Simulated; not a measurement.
# GdIn3 (AuCu3 type): the equilibrium volume, part 2 of 2

Aim: the volume at which the pressure of GdIn3 (AuCu3 type) vanishes. The cell was built by placing the elements on the sites of a structure type; the runs don't test whether it is the stable form.

DFT PBE, scalar-relativistic, plane waves, PAW. Earlier steps stand in the parts before.

### Step 4. Volume 25.568 Å³/atom

The input, input.yaml:

```yaml
crystal:
  lattice:
    - [4.6764633154, 0.0, 0.0]
    - [0.0, 4.6764633154, 0.0]
    - [0.0, 0.0, 4.6764633154]
  atoms:
    - { symbol: Gd, position: [0.0, 0.0, 0.0], spin: 7.69 }
    - { symbol: In, position: [0.0, 0.5, 0.5] }
    - { symbol: In, position: [0.5, 0.5, 0.0] }
    - { symbol: In, position: [0.5, 0.0, 0.5] }
basis:
  ecutwfc: 420
  ecutrho_ratio: 4
kpoints:
  mp_grid: { grid: [8, 8, 8] }
hamiltonian:
  xc: pbe
scf:
  occupations: { method: gaussian, width: 0.05 }
output:
  forces: true
  stress: true
  eigenvalues: true
  populations: true
magnetization:
  spin_polarized: true
```

The run is started by

```bash
$ dft run input.yaml --threads 2 --pin off --max-ram 2662MiB --backend cpu --events-out ev --progress --plain --runs-dir out
```

What it wrote:

```text
Warning: RAYON_NUM_THREADS=2 ignored (pool sized by the plan → 2); use --threads N
Gd: projections on atomic orbitals take those of the free atom [Kr 4d10] 4f7 5s2 5p6 5d1 6s2, of charge +0.00 (hamiltonian.pseudopotentials.projection_atoms); the dataset's partial waves leave at most 2.5e-4 of an orbital's norm unspanned inside its sphere
Engine: dft, aarch64-unknown-linux-gnu
Pseudopotentials: kind: paw
Pseudopotential: Gd, paw, valence charge 18, recommended cutoff 420 eV (normal), Gd.paw
Pseudopotential: In, paw, valence charge 13, recommended cutoff 420 eV (normal), In.paw
Functional definition: PBE
  parameter kappa = 0.804
  parameter beta = 0.06672455060314922
  exchange = pbe_x(kappa = kappa, mu = beta*pi^2/3)
  correlation = pbe_c(beta = beta)
Crystal: 4 atoms, lattice volume = 102.271 Å³
Basis set: ecut = 420 eV, 2007 PW (Γ), exchange–correlation on 64×64×64 points (8 copies of the dense FFT grid, shifted against one another)
Bands: 39, of which v1, the nominal top of the filled ones, is band 29 counted from 1 (28 counted from 0)
Symmetry: 48 space group operations
Space group: Pm-3m (ITA 221), of the structure as read, at distance tolerance 4.7e-5 Å
Magnetic group: BNS 221.92 (UNI 1594), of the structure as read, at distance tolerance 4.7e-5 Å
k-points: 35 of 512
Non-local potential: Gd, projectors of the file, l = 0: 3, l = 1: 2, l = 2: 2, l = 3: 3
Non-local potential: In, projectors of the file, l = 0: 2, l = 1: 2, l = 2: 2, l = 3: 2
PAW form: soft (Blöchl's): semilocal exchange-correlation on the pseudo side does not see the compensation charge
PAW one-centre angular grid: Gd, 590 points (default); XC on 64 Gauss nodes
PAW one-centre angular grid: In, 590 points (default); XC on 64 Gauss nodes
Initial density: superposition of atomic densities (chi_scale 0.1, normalization cell, long waves kept (reshape's long-wave potential 0.00 eV rms))
Starting moments: Σ|m| = 7.69 μB on 1 of 4 sites
Initial wavefunctions: pseudopotential atomic-orbital guess
Functional: x = pbe(κ = 0.804, μ = 0.2195149727645171), c = pbe(β = 0.06672455060314922)
SCF iter   1: F=—  HF=-26128.468936 eV  |F-HF|=—  |Δ(HF+E_count)|=         —  Δρ=2.00e-2 (↑2.00e-2 ↓1.93e-2)  dr2=3.79e0  dr2_m=4.79e-2  M=6.889 μB ∫|m|=7.106 μB  β_m=0.30  ethr=3.10e-3  ⟨swp⟩=6.6  Hψ=10633  notcnv=0
Mixer restart at iter 1: flushing history
preconditioner: auto → Kerker (q_TF=auto, 2.475 Å⁻¹)  [metal: Δε(μ)=0.002 eV  Ē_g=12.668 eV  σ=0.050 eV  W_gap=0.02  n_scr=26 (ndim 8)  ℏωp=27.2 eV  f_vac=0.000  D(μ)=3.43/eV (n_scr^D=26)]
spin=Collinear: Kerker preconditioning applied to the charge; magnetization (m = ρ↑ − ρ↓) channel mixes plain (no charge-response kernel on spin).
SCF iter   2: F=—  HF=-26127.850534 eV  |F-HF|=—  |Δ(HF+E_count)|=   6.18e-1  Δρ=1.50e-2 (↑1.28e-2 ↓1.50e-2)  dr2=1.75e0  dr2_m=3.29e-2  M=6.879 μB ∫|m|=7.077 μB  β_m=0.52  ethr=3.10e-3  ⟨swp⟩=2.5  Hψ=3970  notcnv=0  defer=168
SCF iter   3: F=—  HF=-26127.497430 eV  |F-HF|=—  |Δ(HF+E_count)|=   3.53e-1  Δρ=6.90e-3 (↑6.09e-3 ↓6.90e-3)  dr2=2.07e-1  dr2_m=1.86e-2  M=6.896 μB ∫|m|=7.062 μB  β_m=0.56  ethr=3.07e-3  ⟨swp⟩=3.3  Hψ=5145  notcnv=0  defer=165
SCF iter   4: F=—  HF=-26127.475520 eV  |F-HF|=—  |Δ(HF+E_count)|=   2.19e-2  Δρ=5.73e-3 (↑1.68e-3 ↓5.73e-3)  dr2=4.66e-2  dr2_m=7.77e-3  M=6.929 μB ∫|m|=7.084 μB  β_m=0.76  ethr=3.63e-4  ⟨swp⟩=2.9  Hψ=4031  notcnv=0  defer=173
SCF iter   5: F=—  HF=-26127.530634 eV  |F-HF|=—  |Δ(HF+E_count)|=   5.51e-2  Δρ=2.85e-3 (↑9.57e-4 ↓2.85e-3)  dr2=2.02e-2  dr2_m=2.12e-3  M=6.996 μB ∫|m|=7.136 μB  β_m=0.88  ethr=8.17e-5  ⟨swp⟩=2.7  Hψ=5812  notcnv=0  defer=203
SCF iter   6: F=—  HF=-26127.530174 eV  |F-HF|=—  |Δ(HF+E_count)|=   4.60e-4  Δρ=5.37e-4 (↑2.39e-4 ↓5.37e-4)  dr2=3.63e-4  dr2_m=4.62e-5  M=7.033 μB ∫|m|=7.173 μB  β_m=0.94  ethr=3.54e-5  ⟨swp⟩=2.6  Hψ=5495  notcnv=0  defer=200
SCF iter   7: F=—  HF=-26127.531420 eV  |F-HF|=—  |Δ(HF+E_count)|=   1.25e-3  Δρ=7.97e-5 (↑7.97e-5 ↓7.68e-5)  dr2=3.98e-5  dr2_m=3.15e-7  M=7.022 μB ∫|m|=7.165 μB  β_m=0.97  ethr=6.37e-7  ⟨swp⟩=2.0  Hψ=5175  notcnv=0  defer=200
SCF iter   8: F=—  HF=-26127.531443 eV  |F-HF|=—  |Δ(HF+E_count)|=   2.29e-5  Δρ=3.41e-5 (↑2.13e-5 ↓3.41e-5)  dr2=4.86e-6  dr2_m=1.58e-7  M=7.020 μB ∫|m|=7.164 μB  β_m=0.99  ethr=6.97e-8  ⟨swp⟩=2.0  Hψ=4671  notcnv=0  defer=200
SCF iter   9: F=—  HF=-26127.531442 eV  |F-HF|=—  |Δ(HF+E_count)|=   4.53e-7  Δρ=8.98e-6 (↑8.84e-6 ↓8.98e-6)  dr2=5.63e-7  dr2_m=2.22e-8  M=7.020 μB ∫|m|=7.164 μB  β_m=0.99  ethr=8.53e-9  ⟨swp⟩=2.0  Hψ=4669  notcnv=0  defer=200
SCF iter  10: F=—  HF=-26127.531442 eV  |F-HF|=—  |Δ(HF+E_count)|=   3.92e-8  Δρ=5.29e-6 (↑1.83e-6 ↓5.29e-6)  dr2=5.90e-8  dr2_m=5.27e-9  M=7.019 μB ∫|m|=7.164 μB  β_m=1.00  ethr=9.87e-10  ⟨swp⟩=2.1  Hψ=3551  notcnv=0  defer=200
SCF iter  11: F=-26127.531442 eV  HF=-26127.531442 eV  |F-HF|=5.48e-8  |Δ(HF+E_count)|=   4.59e-8  Δρ=6.67e-6 (↑6.62e-7 ↓6.67e-6)  dr2=5.00e-8  dr2_m=1.09e-8  M=7.019 μB ∫|m|=7.164 μB  ethr=1.03e-10  ⟨swp⟩=8.9  Hψ=12514  notcnv=0
SCF 1 converged in 11 iterations: F = -26127.531442 eV  dr2 = 5.00e-8
SCF converged after 11 iterations
Magnetization: 7.0195 μB (32.0097 up, 24.9903 down)
Absolute magnetization: 7.1614 μB (∫|ρ↑−ρ↓|, with the PAW one-centre terms)
Spin contamination: 0.0582 ħ² per cell (⟨S²⟩ above its minimum at these occupations)
Per-site moments (μB) at R_I (Å): [(6.995774812649053, 1.364038055444404), (-0.013626900952215882, 1.364038055444404), (-0.013626900952216464, 1.364038055444404), (-0.013626900952216449, 1.364038055444404)]
Free energy (F): -26127.531442 eV
Harris-Foulkes:  -26127.531442 eV  (|F-HF|=5.48e-8)
Internal energy: -26127.528032 eV  (E = F + TS)
E sigma→0 (E₀):  -26127.529737 eV
Entropy (-TS):   -0.003410 eV (-0.852 meV/atom)
Fermi energy:    11.967017 eV
--- Per-component energies (eV) ---
  E_band       = -38.251787
  E_kinetic    = 1129.946554
  E_local      = -5116.393188  (includes V_loc(G=0)·N_el)
  E_nonlocal   = 1388.701861
  E_hartree    = 2060.040678
  E_xc         = -881.299561
  E_vxc        = -553.488840  (∫ρ·V_xc dr)
  E_paw        = -18909.929300  (= ΣΔE_a)
  E_vpaw       = -1007.111194  (= ΣTr[D̂ρ^β])
  E_aug_tail   = 0.000076  (compensation charges beyond the density's cutoff)
  E_ewald      = -5798.595153
  E_smearing   = -0.003410  (= −TS)
  E_closure    = 0.000000  (closes the sum)
  Σ components = -26127.531442   (vs F -26127.531442, Δ=0.00e0)
--- Forces (eV/Å), atoms counted from 1 ---
  atom   1  Gd    -0.00000000     0.00000000    -0.00000000
  atom   2  In     0.00000000    -0.00000000    -0.00000000
  atom   3  In     0.00000000    -0.00000000     0.00000000
  atom   4  In     0.00000000    -0.00000000     0.00000000
  max |Σ_I F_I| component: 1.97e-28 eV/Å
--- Stress (GPa, compression-positive) ---
        0.001807       0.000000       0.000000
        0.000000       0.001807       0.000000
        0.000000       0.000000       0.001807
  P = ⅓ Tr σ = 0.0018 GPa (0.018 kbar)
--- Band table (eV; the first three rows and the last of 70) ---
  k-point 0 ↑: bands = ["-33.1862", "-10.6315", "-10.6315", "-10.6315", "-2.6923", "-2.6910", "-2.6910", "-2.6910", "-2.5157", "-2.5157", "-2.3934", "-2.3934", "-2.3934", "-2.3126", "-2.3126", "-2.1663", "-2.1487", "-2.1487", "-2.1487", "2.9868", "7.3534", "7.3534", "7.3534", "7.3544", "7.3544", "7.3544", "7.3630", "9.0889", "9.0889", "10.6649", "10.6649", "10.6649", "13.8769", "13.8769", "13.8769", "14.6832", "15.4003", "15.4003", "15.9643"]
  k-point 1 ↑: bands = ["-33.1861", "-10.6375", "-10.6319", "-10.6319", "-2.6869", "-2.6778", "-2.6726", "-2.6726", "-2.5113", "-2.5028", "-2.3974", "-2.3905", "-2.3905", "-2.3228", "-2.3123", "-2.1762", "-2.1704", "-2.1704", "-2.1487", "3.1119", "7.3473", "7.3490", "7.3547", "7.3547", "7.3573", "7.3573", "7.3631", "8.3907", "9.1918", "10.6642", "10.6642", "11.1624", "13.6842", "13.6842", "13.8850", "14.1651", "15.0329", "15.6444", "16.3926"]
  k-point 2 ↑: bands = ["-33.1858", "-10.6518", "-10.6327", "-10.6327", "-2.6764", "-2.6382", "-2.6200", "-2.6200", "-2.5000", "-2.4676", "-2.4078", "-2.3843", "-2.3843", "-2.3524", "-2.3119", "-2.2306", "-2.2306", "-2.2040", "-2.1486", "3.4818", "7.1329", "7.3370", "7.3567", "7.3567", "7.3632", "7.3657", "7.3657", "7.4187", "9.4986", "10.6404", "10.6404", "11.9436", "12.8377", "13.4816", "13.4816", "13.9049", "15.3020", "16.6341", "16.7985"]
  k-point 34 ↓: bands = ["-30.1140", "-8.4318", "-8.4318", "-8.4318", "-2.5864", "-2.5864", "-2.5864", "-2.5836", "-2.5192", "-2.5192", "-2.5192", "-2.3731", "-2.3731", "-2.3731", "-2.3460", "-2.3460", "-2.1791", "-2.1791", "-2.1791", "7.1454", "7.1454", "7.1454", "8.4870", "10.0524", "10.0524", "10.0524", "12.4998", "12.4998", "12.4998", "12.5389", "12.5389", "12.5389", "12.6100", "14.2857", "15.7698", "15.7698", "17.1210", "17.1210", "17.1210"]
--- Löwdin populations: 4 sites ---
  site symbol       q [e]    m [muB]
     0     Gd     17.7682     7.1204
     1     In     13.0579    -0.0323
     2     In     13.0579    -0.0323
     3     In     13.0579    -0.0323
  spilling = 0.001019 (of n_electrons = 57.000000)
```

Run time: 11 s. Hardware: 2 threads of Arm Neoverse V2, shared host; peak memory 0.54 GiB.

Result: volume 25.568 Å³/atom, pressure 0.00 GPa, a metal on this mesh, spin moments in the atoms' spheres Gd 7.00 μB.

### Step 5. Pressure against volume so far

```
step  level   mesh  relaxed  volume (Å³/atom)  pressure (GPa)
   2    PBE  8×8×8  nothing            25.235            0.70
   3    PBE  8×8×8  nothing            25.352            0.45
   4    PBE  8×8×8  nothing            25.568            0.00
```

The cell before and after:

| cell as typed | before | after | change |
| --- | --- | --- | --- |
| a (Å) | 4.656 | 4.676 | +0.4 % |
| b (Å) | 4.656 | 4.676 | +0.4 % |
| c (Å) | 4.656 | 4.676 | +0.4 % |
| volume (Å³/atom) | 25.235 | 25.568 | +1.3 % |
| shortest distance (Å) | 3.292 | 3.307 | +0.4 % |
| space group | Pm-3m | Pm-3m | same |

### Step 6. What came out

This closing draws on all 2 parts. Changes of volume or cell count from the first structure of part 1.

| quantity | value |
| --- | --- |
| volume | 25.568 Å³/atom |
| pressure | 0.00 GPa |
| conventional cell | a = 4.676 Å, b = 4.676 Å, c = 4.676 Å, α = 90.00°, β = 90.00°, γ = 90.00° |
| gap on the mesh | none (metal) |
| spin moments in spheres | Gd 7.00 μB |

What this shows: From the first run shown, the volume went from 25.23 to 25.57 Å³/atom (+1.3 %) in 3 runs, where the pressure is zero within 0.01 GPa. No U acts on the 4f shell, so its levels can lie too near the Fermi level. Spin–orbit coupling is left out, though the cell holds Gd; it splits the 4f levels.
